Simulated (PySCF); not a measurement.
# TbF2+: ligand-field states

Aim: compute the ligand-field states of TbF2+.

Computed with PySCF 2.14.0 and routines of our own; the level stands in each step. Atoms count from 0.

## 1. The system as given

3 atoms, charge 1, states of the metal's open shell are computed; geometry from: model geometry, bond lengths from ionic radii.

## 2. Ligand-field states: state-averaged CASSCF

What the job is given:

```
{"job": {"kind": "lf", "basis": {"metal": "x2c-TZVPall", "ligand": "x2c-SVPall"}, "nevpt": false, "roots": {"7": 7, "5": 140, "3": 113, "1": 123}}, "charge": 1, "metal": "Tb", "open_shell": "f8"}
Tb     0.000000     0.000000     0.000000
F      0.000000     0.000000     1.983000
F      0.000000     0.000000    -1.983000
```

Method: state-averaged CASSCF of the metal shell.

The run is started by

```
OMP_NUM_THREADS=1 python lf_run.py task.json out
```

The driver reads the jobs from task.json and runs them one after another.

The program printed:

```text
ValueError: cannot convert float NaN to integer
```

It took 19 s on 1 thread of Intel Xeon Platinum 8259CL at 2.50GHz, shared host; peak memory 0.33 GiB.

Diagnosis: The driver itself broke with the error shown; the message names no setting of the input.

## 3. Ligand-field states: state-averaged CASSCF (bond angle at 170°)

What the job is given:

```
{"job": {"kind": "lf", "basis": {"metal": "x2c-TZVPall", "ligand": "x2c-SVPall"}, "nevpt": false, "roots": {"7": 7, "5": 140, "3": 113, "1": 123}, "reuse": true}, "charge": 1, "metal": "Tb", "open_shell": "f8"}
Tb     0.000000     0.000000     0.000000
F      0.172830     0.000000     1.975454
F      0.172830     0.000000    -1.975454
```

Method: state-averaged CASSCF of the metal f shell, state-interaction spin-orbit coupling.

The program printed:

```text
basis functions 132, electrons 82, active (8e, 7o)
stage 1: DIIS on the effective Fock matrix, level shift 0.30
cycle   1  E = -11897.1265338370  dE = -1.190e+04  max|g| = 3.184e+00
cycle   2  E = -11900.5244127670  dE = -3.398e+00  max|g| = 3.046e+00
cycle   3  E = -11899.4736849766  dE =  1.051e+00  max|g| = 3.157e+00
cycle   4  E = -11902.6457541013  dE = -3.172e+00  max|g| = 8.985e-01
cycle   5  E = -11903.4344899379  dE = -7.887e-01  max|g| = 2.083e-01
cycle   6  E = -11903.4432223549  dE = -8.732e-03  max|g| = 2.595e-01
cycle   7  E = -11903.5037961029  dE = -6.057e-02  max|g| = 7.507e-02
cycle   8  E = -11903.4709379745  dE =  3.286e-02  max|g| = 2.341e-01
cycle   9  E = -11903.4126424941  dE =  5.830e-02  max|g| = 3.674e-01
cycle  10  E = -11903.2330611867  dE =  1.796e-01  max|g| = 5.802e-01
cycle  11  E = -11902.6513113763  dE =  5.817e-01  max|g| = 1.022e+00
cycle  12  E = -11900.4821880394  dE =  2.169e+00  max|g| = 1.949e+00
cycle  13  E = -11896.9741212070  dE =  3.508e+00  max|g| = 2.529e+00
cycle  14  E = -11894.4260966021  dE =  2.548e+00  max|g| = 3.006e+00
cycle  15  E = -11893.2599036940  dE =  1.166e+00  max|g| = 3.313e+00
stage 2: quasi-Newton rotations from the point of smallest gradient
cycle  17  E = -11903.5111654780  dE = -7.369e-03  max|g| = 1.044e-01
cycle  18  E = -11903.5155026288  dE = -4.337e-03  max|g| = 1.778e-02
cycle  19  E = -11903.5156074096  dE = -1.048e-04  max|g| = 2.117e-03
cycle  20  E = -11903.5156181552  dE = -1.075e-05  max|g| = 1.135e-03
cycle  21  E = -11903.5156197938  dE = -1.639e-06  max|g| = 4.669e-04
cycle  22  E = -11903.5156199885  dE = -1.947e-07  max|g| = 7.257e-05
cycle  23  E = -11903.5156199991  dE = -1.062e-08  max|g| = 2.552e-05
cycle  24  E = -11903.5156200005  dE = -1.330e-09  max|g| = 6.644e-06
converged average energy = -11903.5156200005

 mult deg   label        CASSCF/cm-1   NEVPT2/cm-1
   7   1   7B1                 0.0
   7   1   7A2                 0.0
   7   2   7F               1495.7
   7   1   7B1              3383.0
   7   1   7A2              3425.8
   7   1   7B2              5287.0
   5   2   5D              26363.9
   5   1   5A2             27472.9
   5   1   5B1             27476.7
   5   1   5A1             27601.2
   5   2   5L              29983.3
   5   1   5A1             30233.3
   5   1   5B1             30313.7
   5   1   5A2             30328.1
   5   2   5L              30463.2
   5   1   5B2             30545.8
   5   1   5A1             30545.9
   5   1   5B2             30587.7
   5   1   5A1             30587.7
   5   1   5B1             30612.3
   5   1   5A2             30612.3
   5   2   5L              30913.1
   5   2   5L              31103.9
   5   1   5B1             31506.6
   5   1   5A2             31506.6
   5   2   5G              31609.8
   5   1   5B2             32152.0
   5   1   5A1             32152.0
   5   1   5A2             32765.4
   5   1   5B1             32774.8
   5   1   5A1             33159.1
   5   2   5H              35915.5
   5   2   5H              36201.9
   5   1   5B2             36427.2
   5   1   5A1             36427.3
   5   2   5H              36680.2
   5   1   5B1             36988.8
   5   1   5A2             37001.6
   5   1   5B2             37071.4
   5   1   5B1             40533.0
   5   1   5A2             40533.0
   5   1   5A1             40833.8
   5   1   5B1             41018.9
   5   1   5A2             41033.7
   5   2   5I              41401.0
   5   2   5I              41875.2
   5   1   5B2             41902.9
   5   1   5A1             41902.9
   5   1   5B2             42032.7
   5   1   5A1             42032.8
   5   1   5B1             42110.0
   5   1   5A2             42110.0
   5   2   5I              42421.3
   5   1   5B1             42711.3
   5   1   5A2             42735.1
   5   1   5B2             43405.9
   5   2   5K              46459.2
   5   2   5K              46971.2
   5   1   5B1             47231.9
   5   1   5A2             47231.9

spin-orbit levels / cm-1
      0.00  x2  7B1 0.48 7A2 0.48
    498.51  x2  7B1 0.39 7A2 0.39 7F 0.20
   1034.89  x2  7F 0.33 7B1 0.31 7A2 0.31
   1612.88  x2  7F 0.41 7B1 0.24 7A2 0.24
   2236.72  x2  7F 0.45 7A2 0.18 7B1 0.18
   2898.80  x1  7F 0.45 7B1 0.22 7B1 0.12
   2909.93  x1  7F 0.45 7A2 0.22 7A2 0.12
   3007.15  x2  7F 0.77 7A2 0.10 7B1 0.10
   3360.66  x2  7F 0.47 7B1 0.18 7A2 0.18
   3422.66  x1  7F 0.37 7B1 0.20 7A2 0.19
   3726.99  x2  7F 0.25 7A2 0.23 7B1 0.23
   4032.12  x1  7F 0.52 7B1 0.15 7A2 0.15
   4093.90  x1  7A2 0.27 7B1 0.27 7A2 0.14
   4094.09  x1  7B1 0.27 7A2 0.26 7A2 0.15
   4347.74  x1  7B1 0.23 7B1 0.23 7A2 0.23
   4356.24  x1  7A2 0.23 7A2 0.22 7B1 0.22
   4897.43  x1  7A2 0.35 7B1 0.35 7B2 0.09
   5042.55  x1  7F 0.49 7B1 0.17 7A2 0.11
   5043.22  x1  7F 0.49 7A2 0.16 7B1 0.11
   5370.72  x1  7A2 0.32 7B1 0.32 7F 0.14
   5778.55  x1  7F 0.29 7B1 0.28 7B2 0.23
   5778.58  x1  7F 0.29 7B1 0.28 7B2 0.23
   5825.36  x2  7A2 0.46 7B1 0.31 7F 0.17
   5935.74  x2  7F 0.30 7B1 0.25 7A2 0.25
   6148.49  x1  7F 0.60 7B2 0.17 7B1 0.11
   6148.70  x1  7F 0.60 7B2 0.17 7A2 0.11
   6266.93  x1  7F 0.54 7B2 0.16 7A2 0.09
   6889.81  x1  7A2 0.42 7B1 0.42 7F 0.11
   6890.04  x1  7A2 0.43 7B1 0.41 7F 0.11
   7222.69  x1  7B1 0.47 7F 0.29 7A2 0.19
```

Run time: 29 s. Hardware: 1 thread of Intel Xeon Platinum 8259CL at 2.50GHz, shared host; peak memory 0.66 GiB.

Warnings kept with the result: spin Hamiltonian not valid, low-lying orbital states.

In short:

| quantity | value |
| --- | --- |
| spin-orbit constant ζ | 1734 cm⁻¹ |

Powder susceptibility:

| T (K) | χT (cm³ K/mol) | μ(eff) |
| --- | --- | --- |
| 2 | 10.078 | 8.98 |
| 5 | 10.094 | 8.98 |
| 10 | 10.120 | 9.00 |
| 20 | 10.172 | 9.02 |
| 30 | 10.224 | 9.04 |
| 50 | 10.328 | 9.09 |
| 75 | 10.457 | 9.14 |
| 100 | 10.585 | 9.20 |
| 150 | 10.815 | 9.30 |
| 200 | 10.996 | 9.38 |
| 250 | 11.130 | 9.43 |
| 300 | 11.229 | 9.48 |

## 4. Ligand-field states: state-averaged CASSCF (bond angle at 160°)

The job, as its differences from that of step 3:

```diff
@@ -2,3 +2,3 @@
 Tb     0.000000     0.000000     0.000000
-F      0.172830     0.000000     1.975454
-F      0.172830     0.000000    -1.975454
+F      0.344344     0.000000     1.952874
+F      0.344344     0.000000    -1.952874
```

Method: state-averaged CASSCF of the metal f shell, state-interaction spin-orbit coupling.

The program printed:

```text
basis functions 132, electrons 82, active (8e, 7o)
start from the orbitals of the previous structure
stage 1: DIIS on the effective Fock matrix, level shift 0.30
cycle   1  E = -11902.9827637164  dE = -1.190e+04  max|g| = 1.678e+01
cycle   2  E = -11903.4776100271  dE = -4.948e-01  max|g| = 2.731e-01
cycle   3  E = -11903.1979531804  dE =  2.797e-01  max|g| = 5.071e-01
cycle   4  E = -11902.7848838208  dE =  4.131e-01  max|g| = 9.069e-01
cycle   5  E = -11901.8193333794  dE =  9.656e-01  max|g| = 1.453e+00
cycle   6  E = -11899.3305333203  dE =  2.489e+00  max|g| = 2.255e+00
cycle   7  E = -11895.7138763666  dE =  3.617e+00  max|g| = 2.750e+00
cycle   8  E = -11895.2409610753  dE =  4.729e-01  max|g| = 2.921e+00
cycle   9  E = -11893.2374760351  dE =  2.003e+00  max|g| = 3.323e+00
cycle  10  E = -11894.7283432957  dE = -1.491e+00  max|g| = 3.098e+00
cycle  11  E = -11893.7296243259  dE =  9.987e-01  max|g| = 3.368e+00
cycle  12  E = -11894.9280532593  dE = -1.198e+00  max|g| = 3.168e+00
cycle  13  E = -11894.3616206482  dE =  5.664e-01  max|g| = 3.315e+00
cycle  14  E = -11900.9402021168  dE = -6.579e+00  max|g| = 1.745e+00
cycle  15  E = -11903.2114549450  dE = -2.271e+00  max|g| = 3.370e-01
stage 2: quasi-Newton rotations from the point of smallest gradient
cycle  17  E = -11903.5168617673  dE = -3.925e-02  max|g| = 3.357e-02
cycle  18  E = -11903.5184707766  dE = -1.609e-03  max|g| = 2.431e-02
cycle  19  E = -11903.5188207268  dE = -3.500e-04  max|g| = 6.331e-03
cycle  20  E = -11903.5188534963  dE = -3.277e-05  max|g| = 3.244e-03
cycle  21  E = -11903.5188618965  dE = -8.400e-06  max|g| = 1.236e-03
cycle  22  E = -11903.5188629490  dE = -1.052e-06  max|g| = 2.193e-04
cycle  23  E = -11903.5188630222  dE = -7.326e-08  max|g| = 6.987e-05
cycle  24  E = -11903.5188630281  dE = -5.830e-09  max|g| = 1.728e-05
cycle  25  E = -11903.5188630285  dE = -4.293e-10  max|g| = 2.853e-06
converged average energy = -11903.5188630285

 mult deg   label        CASSCF/cm-1   NEVPT2/cm-1
   7   1   7B1                 0.0
   7   1   7A2                 0.0
   7   2   7F               1461.1
   7   1   7B1              3183.1
   7   1   7A2              3346.8
   7   1   7B2              4912.1
   5   2   5D              26317.8
   5   1   5A2             27379.9
   5   1   5B1             27394.7
   5   1   5A1             27549.4
   5   2   5L              29960.6
   5   1   5A1             30210.3
   5   1   5B1             30264.5
   5   1   5A2             30318.2
   5   2   5L              30405.6
   5   1   5B2             30487.9
   5   1   5A1             30490.2
   5   1   5B2             30581.8
   5   1   5A1             30581.9
   5   1   5B1             30593.8
   5   1   5A2             30593.8
   5   2   5L              30815.6
   5   2   5L              30977.9
   5   1   5B1             31430.2
   5   1   5A2             31430.3
   5   2   5G              31440.9
   5   1   5B2             32071.7
   5   1   5A1             32072.2
   5   1   5A2             32630.8
   5   1   5B1             32668.4
   5   1   5A1             32989.1
   5   1   5B1             35926.4
   5   1   5A2             35926.4
   5   1   5B2             36152.4
   5   1   5A1             36152.4
   5   1   5B2             36379.7
   5   1   5A1             36381.3
   5   2   5H              36616.2
   5   1   5B1             36838.6
   5   1   5A2             36888.9
   5   1   5B2             36950.0
   5   1   5B1             40523.6
   5   1   5A2             40523.7
   5   1   5A1             40825.8
   5   1   5B1             40966.1
   5   1   5A2             41021.8
   5   2   5I              41324.6
   5   1   5B2             41789.9
   5   1   5A1             41789.9
   5   1   5B1             41803.6
   5   1   5A2             41803.6
   5   1   5B1             41920.8
   5   1   5A2             41920.9
   5   1   5B2             41924.0
   5   1   5A1             41925.6
   5   2   5I              42323.7
   5   1   5B1             42565.6
   5   1   5A2             42654.3
   5   1   5B2             43211.6
   5   2   5K              46405.3

spin-orbit levels / cm-1
      0.00  x2  7B1 0.48 7A2 0.48
    491.30  x2  7B1 0.38 7A2 0.38 7F 0.20
   1018.26  x2  7F 0.33 7B1 0.30 7A2 0.30
   1584.13  x2  7F 0.41 7B1 0.23 7A2 0.23
   2191.58  x1  7F 0.45 7A2 0.17 7B1 0.17
   2191.63  x1  7F 0.45 7B1 0.17 7A2 0.17
   2809.72  x1  7F 0.44 7B1 0.26 7B1 0.10
   2857.59  x1  7F 0.44 7A2 0.23 7A2 0.11
   2980.44  x2  7F 0.77 7A2 0.10 7B1 0.10
   3301.42  x1  7F 0.34 7B1 0.22 7A2 0.19
   3321.54  x2  7F 0.45 7A2 0.18 7B1 0.18
   3673.70  x1  7B1 0.47 7F 0.23 7B1 0.14
   3673.71  x1  7A2 0.47 7F 0.23 7B1 0.14
   3983.22  x1  7F 0.45 7B1 0.18 7B1 0.16
   4025.66  x1  7A2 0.27 7B1 0.26 7A2 0.15
   4032.03  x1  7B1 0.25 7A2 0.24 7A2 0.20
   4240.55  x1  7B1 0.23 7A2 0.22 7B1 0.21
   4268.16  x1  7A2 0.22 7A2 0.21 7B1 0.21
   4841.39  x1  7A2 0.34 7B1 0.34 7B2 0.10
   4980.96  x1  7F 0.46 7B1 0.19 7B1 0.11
   4985.46  x1  7F 0.45 7A2 0.17 7A2 0.12
   5339.39  x1  7A2 0.33 7B1 0.33 7F 0.12
   5615.22  x1  7B1 0.35 7F 0.29 7B2 0.22
   5615.92  x1  7B1 0.35 7F 0.29 7B2 0.21
   5714.80  x1  7A2 0.48 7B1 0.24 7F 0.20
   5714.89  x1  7A2 0.48 7B1 0.24 7F 0.20
   5796.95  x2  7F 0.31 7A2 0.23 7B1 0.22
   6043.95  x1  7F 0.62 7B2 0.17 7A2 0.08
   6047.64  x1  7F 0.62 7B2 0.17 7B1 0.08
   6177.90  x1  7F 0.54 7B2 0.15 7B1 0.10
```

Run time: 27 s. Hardware: 1 thread of Intel Xeon Platinum 8259CL at 2.50GHz, shared host; peak memory 0.66 GiB.

Warnings kept with the result: spin Hamiltonian not valid, low-lying orbital states.

In short:

| quantity | value |
| --- | --- |
| spin-orbit constant ζ | 1734 cm⁻¹ |

Powder susceptibility:

| T (K) | χT (cm³ K/mol) | μ(eff) |
| --- | --- | --- |
| 2 | 10.078 | 8.98 |
| 20 | 10.173 | 9.02 |
| 100 | 10.592 | 9.20 |
| 300 | 11.237 | 9.48 |

## 5. Ligand-field states: state-averaged CASSCF (bond angle at 150°)

The job, as its differences from that of step 4:

```diff
@@ -2,3 +2,3 @@
 Tb     0.000000     0.000000     0.000000
-F      0.344344     0.000000     1.952874
-F      0.344344     0.000000    -1.952874
+F      0.513238     0.000000     1.915431
+F      0.513238     0.000000    -1.915431
```

Method: state-averaged CASSCF of the metal f shell, state-interaction spin-orbit coupling.

The program printed:

```text
basis functions 132, electrons 82, active (8e, 7o)
start from the orbitals of the previous structure
stage 1: DIIS on the effective Fock matrix, level shift 0.30
cycle   1  E = -11902.9897898041  dE = -1.190e+04  max|g| = 1.744e+01
cycle   2  E = -11903.4818537276  dE = -4.921e-01  max|g| = 2.396e-01
cycle   3  E = -11903.1669009500  dE =  3.150e-01  max|g| = 5.483e-01
cycle   4  E = -11902.6720519389  dE =  4.948e-01  max|g| = 9.938e-01
cycle   5  E = -11899.7619336554  dE =  2.910e+00  max|g| = 1.998e+00
cycle   6  E = -11894.8849297571  dE =  4.877e+00  max|g| = 3.284e+00
cycle   7  E = -11893.5371750827  dE =  1.348e+00  max|g| = 3.295e+00
cycle   8  E = -11893.4562932747  dE =  8.088e-02  max|g| = 3.304e+00
cycle   9  E = -11893.6553273293  dE = -1.990e-01  max|g| = 3.308e+00
cycle  10  E = -11893.8219887919  dE = -1.667e-01  max|g| = 3.342e+00
cycle  11  E = -11893.8033541931  dE =  1.863e-02  max|g| = 3.431e+00
cycle  12  E = -11893.9347018828  dE = -1.313e-01  max|g| = 3.425e+00
cycle  13  E = -11893.7005051837  dE =  2.342e-01  max|g| = 3.459e+00
cycle  14  E = -11899.4227097508  dE = -5.722e+00  max|g| = 2.175e+00
cycle  15  E = -11902.0977582733  dE = -2.675e+00  max|g| = 4.422e-01
stage 2: quasi-Newton rotations from the point of smallest gradient
cycle  17  E = -11903.5212830182  dE = -3.943e-02  max|g| = 3.582e-02
cycle  18  E = -11903.5228130634  dE = -1.530e-03  max|g| = 2.383e-02
cycle  19  E = -11903.5231394591  dE = -3.264e-04  max|g| = 4.999e-03
cycle  20  E = -11903.5231649173  dE = -2.546e-05  max|g| = 3.056e-03
cycle  21  E = -11903.5231714277  dE = -6.510e-06  max|g| = 9.801e-04
cycle  22  E = -11903.5231722971  dE = -8.694e-07  max|g| = 1.977e-04
cycle  23  E = -11903.5231723643  dE = -6.717e-08  max|g| = 7.108e-05
cycle  24  E = -11903.5231723698  dE = -5.577e-09  max|g| = 1.640e-05
cycle  25  E = -11903.5231723702  dE = -3.783e-10  max|g| = 2.094e-06
converged average energy = -11903.5231723702

 mult deg   label        CASSCF/cm-1   NEVPT2/cm-1
   7   1   7B1                 0.0
   7   1   7A2                 0.1
   7   1   7A1              1404.1
   7   1   7B2              1408.3
   7   1   7B1              2878.3
   7   1   7A2              3220.8
   7   1   7B2              4369.8
   5   2   5D              26243.3
   5   1   5A2             27223.7
   5   1   5B1             27256.0
   5   1   5A1             27442.3
   5   2   5L              29922.5
   5   1   5A1             30164.6
   5   1   5B1             30187.5
   5   1   5A2             30295.7
   5   1   5B1             30308.9
   5   1   5A2             30308.9
   5   1   5B2             30393.7
   5   1   5A1             30405.7
   5   1   5B2             30503.7
   5   1   5A1             30504.3
   5   1   5B1             30521.6
   5   1   5A2             30521.8
   5   2   5L              30703.6
   5   1   5B1             30793.3
   5   1   5A2             30793.3
   5   2   5G              31209.6
   5   1   5B1             31334.7
   5   1   5A2             31335.5
   5   1   5B2             31944.0
   5   1   5A1             31945.4
   5   1   5A2             32420.8
   5   1   5B1             32504.5
   5   1   5A1             32737.6
   5   1   5B1             35931.9
   5   1   5A2             35931.9
   5   1   5B2             36070.6
   5   1   5A1             36070.8
   5   1   5B2             36302.7
   5   1   5A1             36310.5
   5   1   5B1             36503.5
   5   1   5A2             36503.5
   5   1   5B1             36617.2
   5   1   5A2             36726.7
   5   1   5B2             36767.7
   5   1   5B1             40503.7
   5   1   5A2             40504.1
   5   1   5A1             40800.1
   5   1   5B1             40881.9
   5   1   5A2             40995.1
   5   2   5I              41203.5
   5   1   5B2             41614.3
   5   1   5A1             41614.7
   5   1   5B1             41646.3
   5   1   5A2             41646.8
   5   1   5B1             41702.3
   5   1   5A2             41702.3
   5   1   5B2             41762.9
   5   1   5A1             41769.4
   5   1   5B2             42167.3

spin-orbit levels / cm-1
      0.00  x2  7B1 0.48 7A2 0.48
    479.63  x2  7B1 0.38 7A2 0.38 7A1 0.10
    990.85  x2  7B1 0.29 7A2 0.29 7A1 0.17
   1535.61  x1  7B1 0.44 7B2 0.21 7A1 0.21
   1535.64  x1  7A2 0.44 7A1 0.21 7B2 0.21
   2112.12  x1  7B2 0.45 7A2 0.16 7B1 0.15
   2113.40  x1  7A1 0.45 7B1 0.16 7A2 0.15
   2649.19  x1  7B1 0.30 7B2 0.21 7A1 0.20
   2767.78  x1  7A2 0.26 7A1 0.21 7B2 0.20
   2938.21  x2  7A1 0.38 7B2 0.38 7A2 0.11
   3097.30  x1  7B1 0.24 7A2 0.19 7B2 0.18
   3257.53  x2  7A1 0.21 7B2 0.21 7A2 0.19
   3583.60  x1  7B1 0.48 7B1 0.17 7A1 0.11
   3583.66  x1  7A2 0.48 7B1 0.17 7B2 0.11
   3870.63  x1  7B1 0.25 7B1 0.21 7A2 0.20
   3915.95  x1  7A2 0.28 7B1 0.25 7A2 0.17
   3959.07  x1  7A2 0.21 7B1 0.19 7A2 0.18
   4083.49  x1  7B1 0.23 7A2 0.22 7B1 0.17
   4121.98  x1  7A2 0.21 7A2 0.19 7B1 0.19
   4757.16  x1  7A2 0.33 7B1 0.33 7B2 0.11
   4881.75  x1  7B2 0.22 7B1 0.22 7A1 0.18
   4898.39  x1  7A1 0.22 7B2 0.18 7A2 0.18
   5285.09  x1  7A2 0.32 7B1 0.32 7B1 0.13
   5371.47  x1  7B1 0.37 7B2 0.26 7B2 0.21
   5378.67  x1  7B1 0.35 7A1 0.22 7B2 0.19
   5542.85  x1  7A2 0.44 7B1 0.22 7B2 0.16
   5543.87  x1  7A2 0.44 7B1 0.21 7A1 0.16
   5584.54  x1  7B2 0.21 7A2 0.20 7B2 0.20
   5584.74  x1  7B2 0.21 7A2 0.20 7A1 0.20
   5888.79  x1  7A1 0.33 7B2 0.31 7B2 0.17
```

Run time: 25 s. Hardware: 1 thread of Intel Xeon Platinum 8259CL at 2.50GHz, shared host; peak memory 0.66 GiB.

Warnings kept with the result: spin Hamiltonian not valid, low-lying orbital states.

In short:

| quantity | value |
| --- | --- |
| spin-orbit constant ζ | 1733 cm⁻¹ |

Powder susceptibility:

| T (K) | χT (cm³ K/mol) | μ(eff) |
| --- | --- | --- |
| 2 | 10.078 | 8.98 |
| 20 | 10.175 | 9.02 |
| 100 | 10.604 | 9.21 |
| 300 | 11.250 | 9.48 |

[end of part 1 of 2]
